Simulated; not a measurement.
# ThGe2 (AlB2 type): from the first guess to the electronic structure, part 3 of 4

Task: find the zero-pressure cell of ThGe2 (AlB2 type) and describe its electrons. The start comes from a prototype table, not from a measured structure.

DFT PBEsol, scalar-relativistic, plane waves, PAW. The steps go on from the part before.

## Step 6: Stepping to 23.302 Å³/atom, shape and atoms relaxed (PBEsol, 6×6×4 mesh)

input.yaml

```yaml
crystal:
  lattice:
    - [4.4504687052, 0.0, 0.0]
    - [-2.2252343526, 3.8542189574, 0.0]
    - [0.0, 0.0, 4.0754735898]
  atoms:
    - { symbol: Th, position: [0.0, 0.0, 0.0] }
    - { symbol: Ge, position: [0.3333333333, 0.6666666667, 0.5] }
    - { symbol: Ge, position: [0.6666666667, 0.3333333333, 0.5] }
basis:
  ecutwfc: 420
  ecutrho_ratio: 4
kpoints:
  mp_grid: { grid: [6, 6, 4] }
hamiltonian:
  xc: pbesol
scf:
  occupations: { method: gaussian, width: 0.05 }
output:
  forces: true
  stress: true
  eigenvalues: true
relax:
  f_tol: 0.04
  max_steps: 40
  cell: { stress_tol: 0.4, fix: [volume] }
```

The run is started by

```console
$ dft run input.yaml --threads 4 --pin off --max-ram 4096MiB --backend cpu --events-out ev --progress --plain --runs-dir out
```

Output:

```text
Warning: RAYON_NUM_THREADS=4 ignored (pool sized by the plan → 4); use --threads N
Engine: dft, aarch64-unknown-linux-gnu
Pseudopotentials: kind: paw
Pseudopotential: Th, paw, valence charge 12, recommended cutoff 420 eV (normal), Th.paw
Pseudopotential: Ge, paw, valence charge 14, recommended cutoff 420 eV (normal), Ge.paw
Functional definition: PBEsol
  exchange = pbesol_x
  correlation = pbesol_c
Crystal: 3 atoms, lattice volume = 69.907 Å³
Basis set: ecut = 420 eV, 1387 PW (Γ), exchange–correlation on 60×60×60 points (8 copies of the dense FFT grid, shifted against one another)
Bands: 24, of which v1, the nominal top of the filled ones, is band 20 counted from 1 (19 counted from 0)
Symmetry: 24 space group operations
Space group: P6/mmm (ITA 191), of the structure as read, at distance tolerance 4.1e-5 Å
k-points: 21 of 144
Non-local potential: Th, projectors of the file, l = 0: 3, l = 1: 2, l = 2: 2, l = 3: 3
Non-local potential: Ge, projectors of the file, l = 0: 2, l = 1: 2, l = 2: 3, l = 3: 1
PAW form: soft (Blöchl's): semilocal exchange-correlation on the pseudo side does not see the compensation charge
PAW frozen core: Th, regenerated for the run's functional, and the local potential with it (the file was generated under x = pbe(κ = 0.804, μ = 0.2195149727645171), c = pbe(β = 0.06672455060314922))
PAW frozen core: Ge, regenerated for the run's functional, and the local potential with it (the file was generated under x = pbe(κ = 0.804, μ = 0.2195149727645171), c = pbe(β = 0.06672455060314922))
PAW one-centre angular grid: Th, 590 points (default); XC on 64 Gauss nodes
PAW one-centre angular grid: Ge, 590 points (default); XC on 64 Gauss nodes
Initial density: superposition of atomic densities (neutral atoms: chi_scale 0, normalization atom), corrected by the library's trained network
Initial wavefunctions: pseudopotential atomic-orbital guess
Functional: x = pbesol(κ = 0.804, μ = 0.12345679012345678), c = pbesol(β = 0.046)
SCF iter   1: F=—  HF=-21564.737201 eV  |F-HF|=—  |Δ(HF+E_count)|=         —  Δρ=4.88e-3  dr2=4.48e-2  ethr=1.77e-3  ⟨swp⟩=4.5  Hψ=1955  notcnv=0
preconditioner: auto → Resta (q_TF=auto, 2.486 Å⁻¹)  ε∞=3.2  [insulator: Δε(μ)=0.084 eV  Ē_g=18.305 eV  σ=0.050 eV  W_gap=0.70  n_scr=20 (ndim 8)  ℏωp=27.4 eV  f_vac=0.000  D(μ)=2.66/eV (n_scr^D=20)  ε∞_Penn≈3.2]
SCF iter   2: F=—  HF=-21564.723440 eV  |F-HF|=—  |Δ(HF+E_count)|=   1.38e-2  Δρ=2.25e-3  dr2=9.13e-3  ethr=1.12e-4  ⟨swp⟩=2.2  Hψ=837  notcnv=0  defer=4
SCF iter   3: F=—  HF=-21564.720403 eV  |F-HF|=—  |Δ(HF+E_count)|=   3.04e-3  Δρ=4.74e-4  dr2=2.15e-4  ethr=2.28e-5  ⟨swp⟩=2.0  Hψ=647  notcnv=0  defer=4
SCF iter   4: F=—  HF=-21564.720356 eV  |F-HF|=—  |Δ(HF+E_count)|=   4.76e-5  Δρ=1.53e-4  dr2=1.55e-5  ethr=5.37e-7  ⟨swp⟩=2.0  Hψ=668  notcnv=0  defer=4
SCF iter   5: F=—  HF=-21564.720319 eV  |F-HF|=—  |Δ(HF+E_count)|=   3.66e-5  Δρ=5.12e-5  dr2=1.66e-6  ethr=3.86e-8  ⟨swp⟩=2.0  Hψ=909  notcnv=0  defer=4
SCF iter   6: F=—  HF=-21564.720318 eV  |F-HF|=—  |Δ(HF+E_count)|=   1.00e-6  Δρ=1.73e-5  dr2=1.06e-7  ethr=4.14e-9  ⟨swp⟩=2.0  Hψ=898  notcnv=0  defer=4
SCF iter   7: F=-21564.720318 eV  HF=-21564.720318 eV  |F-HF|=2.45e-9  |Δ(HF+E_count)|=   2.21e-8  Δρ=2.24e-6  dr2=3.55e-9  ethr=2.50e-10  ⟨swp⟩=5.9  Hψ=2154  notcnv=0
SCF 1 converged in 7 iterations: F = -21564.720318 eV  dr2 = 3.55e-9
relax step   1: F+E_penalty+E_count = -21564.72031814 eV  Δ(F+E_penalty+E_count) = +0.000e0 eV  max|allowed force component| = 3.701e-17 eV/Å  Δτ_max = 0.0000 Å  P = -4.260 GPa  Ω = 69.907 Å³  fix = [volume]  reactions: volume -4.260 GPa  (7 SCF iters, dr2 threshold 1.00e-7 eV, accepted)
Initial density: handed on by an earlier stage of this run
Initial wavefunctions: pseudopotential atomic-orbital guess (no wavefunctions were taken with the density)
iter 1 solved again at ethr=1.52e-8 eV; its pass at ethr=3.10e-3 eV (dr2=6.10e-6 eV) is discarded
SCF iter   1: F=—  HF=-21564.720351 eV  |F-HF|=—  |Δ(HF+E_count)|=         —  Δρ=2.35e-6  dr2=3.81e-9  ethr=1.52e-8  ⟨swp⟩=4.1  Hψ=3607  notcnv=0
preconditioner: auto → Kerker (q_TF=auto, 2.486 Å⁻¹)  [metal: Δε(μ)=0.049 eV  Ē_g=18.240 eV  σ=0.050 eV  W_gap=0.48  n_scr=20 (ndim 8)  ℏωp=27.4 eV  f_vac=0.000  D(μ)=3.65/eV (n_scr^D=26)]
SCF iter   2: F=—  HF=-21564.720318 eV  |F-HF|=—  |Δ(HF+E_count)|=   3.32e-5  Δρ=1.17e-6  dr2=1.27e-9  ethr=4.80e-12  ⟨swp⟩=4.8  Hψ=2732  notcnv=0
SCF iter   3: F=-21564.720318 eV  HF=-21564.720318 eV  |F-HF|=1.13e-10  |Δ(HF+E_count)|=  7.64e-11  Δρ=5.85e-7  dr2=2.74e-10  ethr=3.17e-12  ⟨swp⟩=2.6  Hψ=1624  notcnv=0
SCF 2 converged in 3 iterations: F = -21564.720318 eV  dr2 = 2.74e-10
relax step   2: F+E_penalty+E_count = -21564.72031814 eV  Δ(F+E_penalty+E_count) = -1.663e-9 eV  max|allowed force component| = 1.727e-16 eV/Å  Δτ_max = 0.0000 Å  P = -4.260 GPa  Ω = 69.907 Å³  fix = [volume]  reactions: volume -4.260 GPa  stress off target by 2.88e-1 GPa on what of the cell is left free  SCF on the basis re-selected at this cell (its energy is not comparable with the rows above)  (3 SCF iters)
basis re-selected at this cell: Δ(F+E_penalty+E_count) = -1.663e-9 eV, ΔP = +0.000 GPa vs the last step (what re-selecting the basis moved, of the pressure what is left beyond the Pulay correction that the steps carried, after the strain that the cell walked since its last selection, with what the two solves' SCF thresholds leave and, on support functions, any second-order correction that the steps lacked; it is no measure of the basis error at this ecutwfc). This SCF's stress stands 2.88e-1 GPa from its target on what of the cell is left free (relax.cell.stress_tol is 4.00e-1 GPa) and its largest allowed force component is 1.73e-16 eV/Å (relax.f_tol is 4.00e-2 eV/Å): within both
SCF converged after 3 iterations
Free energy (F): -21564.720318 eV
Harris-Foulkes:  -21564.720318 eV  (|F-HF|=1.13e-10)
Internal energy: -21564.715754 eV  (E = F + TS)
E sigma→0 (E₀):  -21564.718036 eV
Entropy (-TS):   -0.004564 eV (-1.521 meV/atom)
Fermi energy:    13.067500 eV
--- Per-component energies (eV) ---
  E_band       = -199.711373
  E_kinetic    = 447.254226
  E_local      = -5066.245719  (includes V_loc(G=0)·N_el)
  E_nonlocal   = 997.995420
  E_hartree    = 2199.858112
  E_xc         = -536.683476
  E_vxc        = -308.229526  (∫ρ·V_xc dr)
  E_paw        = -15829.930708  (= ΣΔE_a)
  E_vpaw       = -670.202245  (= ΣTr[D̂ρ^β])
  E_aug_tail   = 0.000560  (compensation charges beyond the density's cutoff)
  E_ewald      = -3778.937371
  E_core_change = 1.973201  (= ΣΔE_core)
  E_smearing   = -0.004564  (= −TS)
  E_closure    = 0.000000  (closes the sum)
  Σ components = -21564.720318   (vs F -21564.720318, Δ=0.00e0)
--- Forces (eV/Å), atoms counted from 1 ---
  atom   1  Th     0.00000000     0.00000000     0.00000000
  atom   2  Ge    -0.00000000     0.00000000     0.00000000
  atom   3  Ge    -0.00000000    -0.00000000     0.00000000
  max |Σ_I F_I| component: 1.11e-16 eV/Å
--- Stress (GPa, compression-positive) ---
       -4.115481       0.000000       0.000000
        0.000000      -4.115481       0.000000
        0.000000       0.000000      -4.547779
  P = ⅓ Tr σ = -4.2596 GPa (-42.596 kbar)
--- Band table (eV; the first three rows and the last of 21) ---
  k-point 0: bands = ["-26.7854", "-11.2623", "-11.2623", "-11.2114", "-11.1955", "-11.1955", "-11.1760", "-11.1760", "-11.1128", "-11.1128", "-11.0674", "-4.5801", "-4.5801", "-4.4633", "1.4427", "9.2534", "9.8770", "9.8770", "11.7364", "11.7524", "13.6908", "13.6908", "14.8170", "14.8170"]
  k-point 1: bands = ["-26.7777", "-11.2623", "-11.2623", "-11.2093", "-11.1966", "-11.1966", "-11.1748", "-11.1748", "-11.1144", "-11.1144", "-11.0651", "-4.7920", "-4.5508", "-4.5508", "2.1009", "9.2464", "9.6001", "10.2312", "10.2312", "12.6623", "12.6623", "13.4151", "14.2841", "14.3492"]
  k-point 2: bands = ["-26.7700", "-11.2622", "-11.2622", "-11.2073", "-11.1977", "-11.1977", "-11.1736", "-11.1736", "-11.1162", "-11.1162", "-11.0629", "-5.0811", "-4.5211", "-4.5211", "2.8663", "7.7470", "10.0957", "10.7347", "10.7347", "11.9526", "11.9526", "13.1719", "13.5598", "13.5598"]
  k-point 20: bands = ["-26.7604", "-11.3576", "-11.2585", "-11.2585", "-11.2085", "-11.1594", "-11.1594", "-11.1012", "-11.0907", "-11.0907", "-11.0733", "-4.8739", "-4.7306", "-4.7306", "4.0475", "4.0475", "9.7121", "10.7760", "10.7760", "13.7815", "13.7815", "13.9760", "14.7389", "15.1578"]
--- Relaxed structure (1 steps of the walk, 1 accepted, 1 SCFs on fresh bases) ---
  F+E_penalty+E_count = -21564.72031814 eV   max|allowed force component| = 1.727e-16 eV/Å   (the final SCF, on the basis selected at the relaxed cell)
  cell:  # Å, volume = 69.9069 Å³
    - [4.450468705170649, 0.0, 0.0]
    - [-2.2252343525853244, 3.854218957425419, 0.0]
    - [0.0, 0.0, 4.0754735898]
  atoms:
    - { symbol: Th, position: [0.0, 0.0, 0.0] }
    - { symbol: Ge, position: [0.3333333333333333, 0.6666666666666666, 0.5] }
    - { symbol: Ge, position: [0.6666666666666666, 0.3333333333333333, 0.5] }
```

Run time: 2.7 s. Hardware: 4 threads of Arm Neoverse N1, shared host; peak memory 0.4 GiB.

Step by step:

```
step  energy from step 1 (meV/atom)  largest force component (eV/Å)  pressure (GPa)  volume (Å³/atom)
   1                            0.0                           0.000           -4.26            23.302
   2                            0.0                           0.000           -4.26            23.302
```

Step 1 is the start. Step 2 repeats the geometry before it on a plane-wave basis chosen anew for the final cell, which leaves the energy as it was. The run keeps the 24 symmetry operations that it found, so it can't reach a distortion that breaks them.

This gives: volume 23.302 Å³/atom, pressure -4.26 GPa, no gap.

## Step 7: Next volume: 22.137 Å³/atom, shape and atoms relaxed (PBEsol, 6×6×4 mesh)

input.yaml: that of step 6 with these lines changed.

```diff
@@ -2,5 +2,5 @@
   lattice:
-    - [4.4504687052, 0.0, 0.0]
-    - [-2.2252343526, 3.8542189574, 0.0]
-    - [0.0, 0.0, 4.0754735898]
+    - [4.3750224571, 0.0, 0.0]
+    - [-2.1875112285, 3.7888805899, 0.0]
+    - [0.0, 0.0, 4.0063844192]
   atoms:
```

The run is started by

```console
$ dft run input.yaml --threads 4 --pin off --max-ram 4096MiB --backend cpu --events-out ev --progress --plain --runs-dir out
```

Output, shortened:

```text
Warning: RAYON_NUM_THREADS=4 ignored (pool sized by the plan → 4); use --threads N
[...]
[... 4 set-up lines as earlier in the session ...]
[...]
Crystal: 3 atoms, lattice volume = 66.412 Å³
[...]
  cell:  # Å, volume = 66.4116 Å³
    - [4.392219895839874, -2.8980767419911578e-11, 0.0]
    - [-2.1961099478948385, 3.8037740088192624, 0.0]
    - [0.0, 0.0, 3.975072387167174]
  atoms:
    - { symbol: Th, position: [-6.903108234785908e-35, 2.823950385326432e-35, 0.0] }
    - { symbol: Ge, position: [0.3333333333333333, 0.6666666666666666, 0.5000000000000002] }
    - { symbol: Ge, position: [0.6666666666666667, 0.3333333333333333, 0.5000000000000002] }
```

It took 4.9 s on 4 threads of Arm Neoverse N1, shared host; peak memory 0.4 GiB.

The steps of the relaxation:

```csv
step,energy from step 1 (meV/atom),largest force component (eV/Å),pressure (GPa),volume (Å³/atom)
1,0.0,0.000,-0.17,22.137
2,-0.6,0.000,-0.24,22.137
3,-0.8,0.000,-0.22,22.137
4,-0.8,0.000,-0.22,22.137
```

Step 1 is the start. Step 4 repeats the geometry before it on a plane-wave basis chosen anew for the final cell, which leaves the energy as it was. The run keeps the 24 symmetry operations that it found, so it can't reach a distortion that breaks them.

In short: volume 22.137 Å³/atom, pressure -0.22 GPa, a metal on this mesh.

## Step 8: The same volume on a finer mesh, shape and atoms relaxed

input.yaml

```yaml
crystal:
  lattice:
    - [4.3922198958, 0.0, 0.0]
    - [-2.1961099479, 3.8037740088, 0.0]
    - [0.0, 0.0, 3.9750723872]
  atoms:
    - { symbol: Th, position: [0.0, 0.0, 0.0] }
    - { symbol: Ge, position: [0.3333333333, 0.6666666667, 0.5] }
    - { symbol: Ge, position: [0.6666666667, 0.3333333333, 0.5] }
basis:
  ecutwfc: 420
  ecutrho_ratio: 4
kpoints:
  mp_grid: { grid: [8, 8, 8] }
hamiltonian:
  xc: pbesol
scf:
  occupations: { method: gaussian, width: 0.05 }
output:
  forces: true
  stress: true
  eigenvalues: true
relax:
  f_tol: 0.01
  max_steps: 40
  cell: { stress_tol: 0.1, fix: [volume] }
```

The run is started by

```console
$ dft run input.yaml --threads 4 --pin off --max-ram 4096MiB --backend cpu --events-out ev --progress --plain --runs-dir out
```

Output, shortened:

```text
Warning: RAYON_NUM_THREADS=4 ignored (pool sized by the plan → 4); use --threads N
[...]
[... 4 set-up lines as earlier in the session ...]
[...]
Crystal: 3 atoms, lattice volume = 66.412 Å³
[...]
  cell:  # Å, volume = 66.4116 Å³
    - [4.379340245347615, -9.748027231986494e-34, -2.7155218717676656e-33]
    - [-2.1896701226738076, 3.7926199042866107, -2.260255872551656e-33]
    - [-2.4576173928771355e-33, -3.780949835195594e-33, 3.998488164972872]
  atoms:
    - { symbol: Th, position: [4.123773181669672e-35, 3.375472079289581e-35, 8.236092143148846e-84] }
    - { symbol: Ge, position: [0.3333333333333334, 0.6666666666666669, 0.49999999999999994] }
    - { symbol: Ge, position: [0.6666666666666666, 0.3333333333333334, 0.49999999999999994] }
```

Wall time 9.6 s (4 threads of Arm Neoverse N1, shared host); peak memory 0.44 GiB.

Step by step:

```
step  energy from step 1 (meV/atom)  largest force component (eV/Å)  pressure (GPa)  volume (Å³/atom)
   1                            0.0                           0.000           -0.12            22.137
   2                           -0.4                           0.000           -0.09            22.137
   3                           -0.4                           0.000           -0.09            22.137
   4                           -0.4                           0.000           -0.09            22.137
```

Step 1 is the start. Step 4 repeats the geometry before it on a plane-wave basis chosen anew for the final cell, which leaves the energy as it was.

In short: volume 22.137 Å³/atom, pressure -0.09 GPa, no gap.

## Step 9: Stepping to 22.049 Å³/atom, shape and atoms relaxed

input.yaml: that of step 8 with these lines changed.

```diff
@@ -2,5 +2,5 @@
   lattice:
-    - [4.3922198958, 0.0, 0.0]
-    - [-2.1961099479, 3.8037740088, 0.0]
-    - [0.0, 0.0, 3.9750723872]
+    - [4.3734933222, 0.0, 0.0]
+    - [-2.1867466611, 3.7875563203, 0.0]
+    - [0.0, 0.0, 3.9931497232]
   atoms:
```

The run is started by

```console
$ dft run input.yaml --threads 4 --pin off --max-ram 4096MiB --backend cpu --events-out ev --progress --plain --runs-dir out
```

Output, shortened:

```text
Warning: RAYON_NUM_THREADS=4 ignored (pool sized by the plan → 4); use --threads N
[...]
[... 4 set-up lines as earlier in the session ...]
[...]
Crystal: 3 atoms, lattice volume = 66.146 Å³
[...]
  F+E_penalty+E_count = -21564.83941655 eV   max|allowed force component| = 5.181e-16 eV/Å   (the final SCF, on the basis selected at the relaxed cell)
  cell:  # Å, volume = 66.1459 Å³
    - [4.373493322196073, 0.0, 0.0]
    - [-2.1867466610980366, 3.7875563203034, 0.0]
    - [0.0, 0.0, 3.9931497232]
  atoms:
    - { symbol: Th, position: [0.0, 0.0, 0.0] }
    - { symbol: Ge, position: [0.3333333333333333, 0.6666666666666666, 0.49999999999999994] }
    - { symbol: Ge, position: [0.6666666666666666, 0.3333333333333333, 0.49999999999999994] }
```

It took 5.1 s on 4 threads of Arm Neoverse N1, shared host; peak memory 0.43 GiB.

Relaxation path:

```
step  energy from step 1 (meV/atom)  largest force component (eV/Å)  pressure (GPa)  volume (Å³/atom)
   1                            0.0                           0.000            0.30            22.049
   2                            0.0                           0.000            0.30            22.049
```

Step 1 is the start. Step 2 repeats the geometry before it on a plane-wave basis chosen anew for the final cell, which leaves the energy as it was. The run keeps the 24 symmetry operations that it found, so it can't reach a distortion that breaks them.

This gives: volume 22.049 Å³/atom, pressure 0.30 GPa, metallic.

## Step 10: Volume 22.116 Å³/atom, shape and atoms relaxed

input.yaml: that of step 9 with these lines changed.

```diff
@@ -2,5 +2,5 @@
   lattice:
-    - [4.3734933222, 0.0, 0.0]
-    - [-2.1867466611, 3.7875563203, 0.0]
-    - [0.0, 0.0, 3.9931497232]
+    - [4.3779523034, 0.0, 0.0]
+    - [-2.1889761517, 3.7914179113, 0.0]
+    - [0.0, 0.0, 3.9972209263]
   atoms:
```

The run is started by

```console
$ dft run input.yaml --threads 4 --pin off --max-ram 4096MiB --backend cpu --events-out ev --progress --plain --runs-dir out
```

Output, shortened:

```text
Warning: RAYON_NUM_THREADS=4 ignored (pool sized by the plan → 4); use --threads N
[...]
[... 4 set-up lines as earlier in the session ...]
[...]
Crystal: 3 atoms, lattice volume = 66.348 Å³
[...]
  F+E_penalty+E_count = -21564.83959844 eV   max|allowed force component| = 1.357e-16 eV/Å   (the final SCF, on the basis selected at the relaxed cell)
  cell:  # Å, volume = 66.3485 Å³
    - [4.377952303399423, 0.0, 0.0]
    - [-2.1889761516997117, 3.791417911300499, 0.0]
    - [0.0, 0.0, 3.9972209263]
  atoms:
    - { symbol: Th, position: [0.0, 0.0, 0.0] }
    - { symbol: Ge, position: [0.33333333333333337, 0.6666666666666667, 0.5] }
    - { symbol: Ge, position: [0.6666666666666667, 0.33333333333333337, 0.5] }
```

Run time: 5.4 s. Hardware: 4 threads of Arm Neoverse N1, shared host; peak memory 0.43 GiB.

Step by step:

| step | energy from step 1 (meV/atom) | largest force component (eV/Å) | pressure (GPa) | volume (Å³/atom) |
| --- | --- | --- | --- | --- |
| 1 | 0.0 | 0.000 | 0.00 | 22.116 |
| 2 | 0.0 | 0.000 | 0.00 | 22.116 |

Step 1 is the start. Step 2 repeats the geometry before it on a plane-wave basis chosen anew for the final cell, which leaves the energy as it was. The run keeps the 24 symmetry operations that it found, so it can't reach a distortion that breaks them.

Result: volume 22.116 Å³/atom, pressure 0.00 GPa, no gap.

## Step 11: Pressure against volume so far

```
step   level   mesh       relaxed  volume (Å³/atom)  pressure (GPa)
   2  PBEsol  6×6×4       nothing            27.179          -11.51
   3  PBEsol  6×6×4  shape, atoms            27.179          -12.17
   4  PBEsol  6×6×4  shape, atoms            25.820          -10.00
   5  PBEsol  6×6×4  shape, atoms            24.529           -7.36
   6  PBEsol  6×6×4  shape, atoms            23.302           -4.26
   7  PBEsol  6×6×4  shape, atoms            22.137           -0.22
   8  PBEsol  8×8×8  shape, atoms            22.137           -0.09
   9  PBEsol  8×8×8  shape, atoms            22.049            0.30
  10  PBEsol  8×8×8  shape, atoms            22.116            0.00
```

The cell before and after:

| cell as typed | before | after | change |
| --- | --- | --- | --- |
| a (Å) | 4.430 | 4.378 | -1.2 % |
| b (Å) | 4.430 | 4.378 | -1.2 % |
| c (Å) | 4.797 | 3.997 | -16.7 % |
| volume (Å³/atom) | 27.179 | 22.116 | -18.6 % |
| shortest distance (Å) | 2.558 | 2.528 | -1.2 % |
| space group | P6/mmm | P6/mmm | same |

(Continued in part 4 of 4.)
